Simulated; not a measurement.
# VBr3 (ReO3 type): the equilibrium volume, part 2 of 2

Aim: the volume at which the pressure of VBr3 (ReO3 type) vanishes. The cell was built by placing the elements on the sites of a structure type; the runs don't test whether it is the stable form.

DFT PBE, scalar-relativistic, plane waves, PAW. The steps go on from the part before.

### 4 Next volume: 32.854 Å³/atom

File input.yaml:

```yaml
crystal:
  lattice:
    - [5.0841421647, 0.0, 0.0]
    - [0.0, 5.0841421647, 0.0]
    - [0.0, 0.0, 5.0841421647]
  atoms:
    - { symbol: V, position: [0.0, 0.0, 0.0], spin: 2.05 }
    - { symbol: Br, position: [0.5, 0.0, 0.0] }
    - { symbol: Br, position: [0.0, 0.0, 0.5] }
    - { symbol: Br, position: [0.0, 0.5, 0.0] }
basis:
  ecutwfc: 420
  ecutrho_ratio: 4
kpoints:
  mp_grid: { grid: [8, 8, 8] }
hamiltonian:
  xc: pbe
scf:
  occupations: { method: gaussian, width: 0.05 }
output:
  forces: true
  stress: true
  eigenvalues: true
  populations: true
magnetization:
  spin_polarized: true
```

Started as:

```
$ dft run input.yaml --threads 2 --pin off --max-ram 2662MiB --backend cpu --events-out ev --progress --plain --runs-dir out
```

The log of the run:

```text
Warning: RAYON_NUM_THREADS=2 ignored (pool sized by the plan → 2); use --threads N
Engine: dft, aarch64-unknown-linux-gnu
Pseudopotentials: kind: paw
Pseudopotential: V, paw, valence charge 13, recommended cutoff 420 eV (normal), V.paw
Pseudopotential: Br, paw, valence charge 7, recommended cutoff 420 eV (normal), Br.paw
Functional definition: PBE
  parameter kappa = 0.804
  parameter beta = 0.06672455060314922
  exchange = pbe_x(kappa = kappa, mu = beta*pi^2/3)
  correlation = pbe_c(beta = beta)
Crystal: 4 atoms, lattice volume = 131.417 Å³
Basis set: ecut = 420 eV, 2553 PW (Γ), exchange–correlation on 72×72×72 points (8 copies of the dense FFT grid, shifted against one another)
Bands: 23, of which v1, the nominal top of the filled ones, is band 17 counted from 1 (16 counted from 0)
Symmetry: 48 space group operations
Space group: Pm-3m (ITA 221), of the structure as read, at distance tolerance 5.1e-5 Å
Magnetic group: BNS 221.92 (UNI 1594), of the structure as read, at distance tolerance 5.1e-5 Å
k-points: 35 of 512
Non-local potential: V, projectors of the file, l = 0: 3, l = 1: 2, l = 2: 3, l = 3: 1
Non-local potential: Br, projectors of the file, l = 0: 2, l = 1: 2, l = 2: 2
PAW form: soft (Blöchl's): semilocal exchange-correlation on the pseudo side does not see the compensation charge
PAW one-centre angular grid: V, 590 points (default); XC on 64 Gauss nodes
PAW one-centre angular grid: Br, 110 points (default); XC on 64 Gauss nodes
Initial density: superposition of atomic densities (chi_scale 0.1, normalization cell, long waves kept (reshape's long-wave potential 0.01 eV rms))
Starting moments: Σ|m| = 2.05 μB on 1 of 4 sites
Initial wavefunctions: pseudopotential atomic-orbital guess
Functional: x = pbe(κ = 0.804, μ = 0.2195149727645171), c = pbe(β = 0.06672455060314922)
SCF iter   1: F=—  HF=-11264.070531 eV  |F-HF|=—  |Δ(HF+E_count)|=         —  Δρ=1.92e-2 (↑1.92e-2 ↓7.34e-3)  dr2=1.12e0  dr2_m=8.91e-2  M=2.000 μB ∫|m|=2.329 μB  β_m=0.30  ethr=3.10e-3  ⟨swp⟩=6.9  Hψ=8219  notcnv=0
Mixer restart at iter 1: flushing history
preconditioner: auto → none  [metal: Δε(μ)=0.009 eV  Ē_g=8.292 eV  σ=0.050 eV  W_gap=0.11  n_scr=26 (ndim 8)  ℏωp=16.5 eV  f_vac=0.169  D(μ)=9.64/eV (n_scr^D=92)  sad-step TF]
SCF iter   2: F=—  HF=-11264.305098 eV  |F-HF|=—  |Δ(HF+E_count)|=   2.35e-1  Δρ=1.15e-2 (↑1.15e-2 ↓5.67e-3)  dr2=5.16e-1  dr2_m=3.43e-2  M=2.000 μB ∫|m|=2.292 μB  β_m=0.53  ethr=3.10e-3  ⟨swp⟩=2.0  Hψ=2462  notcnv=0  defer=39
SCF iter   3: F=—  HF=-11264.379754 eV  |F-HF|=—  |Δ(HF+E_count)|=   7.47e-2  Δρ=6.00e-3 (↑6.00e-3 ↓1.84e-3)  dr2=2.96e-2  dr2_m=1.15e-2  M=2.000 μB ∫|m|=2.209 μB  β_m=0.63  ethr=1.52e-3  ⟨swp⟩=2.4  Hψ=2775  notcnv=0  defer=70
SCF iter   4: F=—  HF=-11264.386195 eV  |F-HF|=—  |Δ(HF+E_count)|=   6.44e-3  Δρ=3.41e-3 (↑3.41e-3 ↓1.13e-3)  dr2=9.18e-3  dr2_m=4.37e-3  M=2.000 μB ∫|m|=2.213 μB  β_m=0.80  ethr=8.71e-5  ⟨swp⟩=2.3  Hψ=3661  notcnv=0  defer=70
SCF iter   5: F=—  HF=-11264.393847 eV  |F-HF|=—  |Δ(HF+E_count)|=   7.65e-3  Δρ=1.94e-3 (↑1.94e-3 ↓7.53e-4)  dr2=1.10e-2  dr2_m=7.44e-4  M=2.000 μB ∫|m|=2.178 μB  β_m=0.73  ethr=2.70e-5  ⟨swp⟩=2.0  Hψ=3139  notcnv=0  defer=70
SCF iter   6: F=—  HF=-11264.392399 eV  |F-HF|=—  |Δ(HF+E_count)|=   1.45e-3  Δρ=6.58e-4 (↑6.58e-4 ↓3.18e-4)  dr2=1.21e-3  dr2_m=7.57e-5  M=2.000 μB ∫|m|=2.179 μB  β_m=0.69  ethr=2.70e-5  ⟨swp⟩=2.1  Hψ=2196  notcnv=0  defer=70
SCF iter   7: F=—  HF=-11264.392158 eV  |F-HF|=—  |Δ(HF+E_count)|=   2.41e-4  Δρ=1.30e-4 (↑1.30e-4 ↓9.11e-5)  dr2=3.76e-5  dr2_m=1.75e-6  M=2.000 μB ∫|m|=2.180 μB  β_m=0.85  ethr=3.57e-6  ⟨swp⟩=2.3  Hψ=2435  notcnv=0  defer=70
SCF iter   8: F=—  HF=-11264.392159 eV  |F-HF|=—  |Δ(HF+E_count)|=   1.92e-6  Δρ=6.94e-5 (↑6.94e-5 ↓3.07e-5)  dr2=1.16e-5  dr2_m=5.35e-7  M=2.000 μB ∫|m|=2.180 μB  β_m=0.77  ethr=1.11e-7  ⟨swp⟩=2.7  Hψ=2689  notcnv=0  defer=70
SCF iter   9: F=—  HF=-11264.392157 eV  |F-HF|=—  |Δ(HF+E_count)|=   2.80e-6  Δρ=3.98e-6 (↑3.68e-6 ↓3.98e-6)  dr2=3.14e-8  dr2_m=2.81e-9  M=2.000 μB ∫|m|=2.181 μB  β_m=0.82  ethr=3.42e-8  ⟨swp⟩=2.0  Hψ=2291  notcnv=0  defer=70
SCF iter  10: F=-11264.392157 eV  HF=-11264.392157 eV  |F-HF|=1.50e-8  |Δ(HF+E_count)|=   5.01e-9  Δρ=2.02e-6 (↑2.02e-6 ↓1.30e-6)  dr2=1.80e-8  dr2_m=6.91e-10  M=2.000 μB ∫|m|=2.181 μB  ethr=9.23e-11  ⟨swp⟩=5.5  Hψ=6354  notcnv=0
SCF 1 converged in 10 iterations: F = -11264.392157 eV  dr2 = 1.80e-8
SCF converged after 10 iterations
Magnetization: 2.0000 μB (18.0000 up, 16.0000 down)
Absolute magnetization: 2.1778 μB (∫|ρ↑−ρ↓|, with the PAW one-centre terms)
Spin contamination: 0.0603 ħ² per cell (⟨S²⟩ above its minimum at these occupations)
Per-site moments (μB) at R_I (Å): [(1.8097895169604283, 1.048604321469375), (-0.023087813285569872, 1.048604321469375), (-0.023087813285569896, 1.048604321469375), (-0.02308781328557043, 1.048604321469375)]
Free energy (F): -11264.392157 eV
Harris-Foulkes:  -11264.392157 eV  (|F-HF|=1.50e-8)
Internal energy: -11264.380827 eV  (E = F + TS)
E sigma→0 (E₀):  -11264.386492 eV
Entropy (-TS):   -0.011330 eV (-2.832 meV/atom)
Fermi energy:    2.655541 eV
--- Per-component energies (eV) ---
  E_band       = -407.339781
  E_kinetic    = 732.207605
  E_local      = -3005.125029  (includes V_loc(G=0)·N_el)
  E_nonlocal   = 168.125176
  E_hartree    = 1201.778157
  E_xc         = -921.062867
  E_vxc        = -472.104943  (∫ρ·V_xc dr)
  E_paw        = -7853.914323  (= ΣΔE_a)
  E_vpaw       = -234.006249  (= ΣTr[D̂ρ^β])
  E_aug_tail   = 0.000262  (compensation charges beyond the density's cutoff)
  E_ewald      = -1586.389807
  E_smearing   = -0.011330  (= −TS)
  E_closure    = 0.000000  (closes the sum)
  Σ components = -11264.392157   (vs F -11264.392157, Δ=0.00e0)
--- Forces (eV/Å), atoms counted from 1 ---
  atom   1  V      0.00000000     0.00000000    -0.00000000
  atom   2  Br    -0.00000000    -0.00000000     0.00000000
  atom   3  Br     0.00000000    -0.00000000    -0.00000000
  atom   4  Br     0.00000000     0.00000000    -0.00000000
  max |Σ_I F_I| component: 1.02e-29 eV/Å
--- Stress (GPa, compression-positive) ---
        0.033685       0.000000       0.000000
        0.000000       0.033685       0.000000
        0.000000       0.000000       0.033685
  P = ⅓ Tr σ = 0.0337 GPa (0.337 kbar)
--- Band table (eV; the first three rows and the last of 70) ---
  k-point 0 ↑: bands = ["-62.9266", "-36.7600", "-36.7600", "-36.7600", "-12.4359", "-11.5515", "-11.5515", "-1.5045", "-1.5045", "-1.5045", "1.1145", "1.1145", "1.1145", "1.4328", "1.4328", "1.4328", "1.5724", "1.5724", "1.5724", "2.6196", "2.6196", "6.1389", "7.5783"]
  k-point 1 ↑: bands = ["-62.9266", "-36.7601", "-36.7600", "-36.7600", "-12.4044", "-11.5700", "-11.5504", "-1.5905", "-1.4714", "-1.4714", "0.8439", "0.8439", "1.0827", "1.0890", "1.3218", "1.3218", "1.5736", "1.9457", "1.9457", "2.6199", "2.9315", "6.4438", "7.7618"]
  k-point 2 ↑: bands = ["-62.9266", "-36.7603", "-36.7599", "-36.7599", "-12.3202", "-11.6227", "-11.5478", "-1.7955", "-1.3799", "-1.3799", "0.4151", "0.4151", "0.5962", "1.0079", "1.3116", "1.3116", "1.5765", "2.3527", "2.3527", "2.6205", "3.3219", "7.3204", "8.2649"]
  k-point 34 ↓: bands = ["-60.9897", "-34.8488", "-34.8488", "-34.8488", "-11.7278", "-11.7278", "-11.7278", "-3.2740", "-1.1197", "-1.1197", "-0.9144", "-0.9144", "-0.9144", "2.0613", "2.0613", "2.0613", "4.7711", "4.7711", "4.7711", "6.5655", "6.5655", "8.2895", "9.1323"]
--- Löwdin populations: 4 sites ---
  site symbol       q [e]    m [muB]
     0      V     12.1740     2.0981
     1     Br      7.2338    -0.0391
     2     Br      7.2338    -0.0391
     3     Br      7.2338    -0.0391
  spilling = 0.003663 (of n_electrons = 34.000000)
```

Run time: 9.6 s. Hardware: 2 threads of Arm Neoverse V1, shared host; peak memory 0.48 GiB.

This gives: volume 32.854 Å³/atom, pressure 0.03 GPa, a metal on this mesh, spin moments in the atoms' spheres V 1.81 μB.

### 5 Pressure against volume so far

```csv
step,level,mesh,relaxed,volume (Å³/atom),pressure (GPa)
2,PBE,8×8×8,nothing,35.152,-2.11
3,PBE,8×8×8,nothing,34.657,-1.72
4,PBE,8×8×8,nothing,32.854,0.03
```

How the cell compares, before and after:

| cell as typed | before | after | change |
| --- | --- | --- | --- |
| a (Å) | 5.200 | 5.084 | -2.2 % |
| b (Å) | 5.200 | 5.084 | -2.2 % |
| c (Å) | 5.200 | 5.084 | -2.2 % |
| volume (Å³/atom) | 35.152 | 32.854 | -6.5 % |
| shortest distance (Å) | 2.600 | 2.542 | -2.2 % |
| space group | Pm-3m | Pm-3m | same |

### 6 Results

This closing draws on all 2 parts. Changes of volume or cell count from the first structure of part 1.

| quantity | value |
| --- | --- |
| volume | 32.854 Å³/atom |
| pressure | 0.03 GPa |
| conventional cell | a = 5.084 Å, b = 5.084 Å, c = 5.084 Å, α = 90.00°, β = 90.00°, γ = 90.00° |
| gap on the mesh | none (metal) |
| spin moments in spheres | V 1.81 μB |

**Reading.** Over the 3 runs shown the cell moved from 35.15 to 32.85 Å³/atom, a change of -6.5 %, where the pressure is zero within 0.03 GPa. 
